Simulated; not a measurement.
# Sb2Ru: the cost of one run

Computed with an electronic-structure code (DFT PBE, scalar-relativistic, plane waves, PAW, unless a step's input says otherwise).

## (1) The structure to begin with

It takes space group Pnnm (No. 58, orthorhombic). The conventional cell has a = 5.951 Å, b = 6.674 Å, c = 3.179 Å, α = 90.00°, β = 90.00°, γ = 90.00°. Around Sb (site symmetry m) lie 3 Ru at 2.63 to 2.65 Å and 1 Sb at 2.86 Å. Ru (site symmetry 2/m) has 6 Sb at 2.63 to 2.65 Å as nearest neighbours.

Structure file:

```cif
data_structure
_symmetry_space_group_name_H-M 'Pnnm'
_symmetry_Int_Tables_number 58
_cell_length_a 5.9514
_cell_length_b 6.6743
_cell_length_c 3.1790
_cell_angle_alpha 90.000
_cell_angle_beta 90.000
_cell_angle_gamma 90.000
_cell_volume 126.27
loop_
_atom_site_label
_atom_site_type_symbol
_atom_site_symmetry_multiplicity
_atom_site_Wyckoff_symbol
_atom_site_fract_x
_atom_site_fract_y
_atom_site_fract_z
_atom_site_occupancy
Sb1 Sb 4 g 0.18120 0.35900 0.00000 1
Ru1 Ru 2 a 0.00000 0.00000 0.00000 1
```

Source of the structure: the Crystallography Open Database.

(A quick probe on a coarse mesh, which set the mesh and smearing, is not shown.)

## (3) Relaxing cell and atoms

Input file input.yaml:

```yaml
crystal:
  lattice:
    - [5.9514, 0.0, 0.0]
    - [0.0, 6.6743, 0.0]
    - [0.0, 0.0, 3.179]
  atoms:
    - { symbol: Sb, position: [0.1812, 0.359, 0.0] }
    - { symbol: Sb, position: [0.8188, 0.641, 0.0] }
    - { symbol: Sb, position: [0.6812, 0.141, 0.5] }
    - { symbol: Sb, position: [0.3188, 0.859, 0.5] }
    - { symbol: Ru, position: [0.0, 0.0, 0.0] }
    - { symbol: Ru, position: [0.5, 0.5, 0.5] }
basis:
  ecutwfc: 420
kpoints:
  mp_grid: { grid: [6, 6, 12] }
hamiltonian:
  xc: pbe
scf:
  occupations: { method: gaussian, width: 0.01 }
output:
  forces: true
  stress: true
  eigenvalues: true
  write_density: true
  write_potential: true
  elf: true
  volumetric_format: npy
relax:
  adjacent_minimum: "off"
  f_tol: 0.005
  max_steps: 80
  cell: { stress_tol: 0.05 }
```

The run is started by

```bash
$ dft run input.yaml --threads 4 --pin off --max-ram 10240MiB --backend cpu --events-out ev --progress --plain --runs-dir out
```

**Question.** How long does this run take on 4 threads of Arm Neoverse N1, shared host, and how much memory does it need?

About 3.2 min, with a peak of 0.9 GiB.
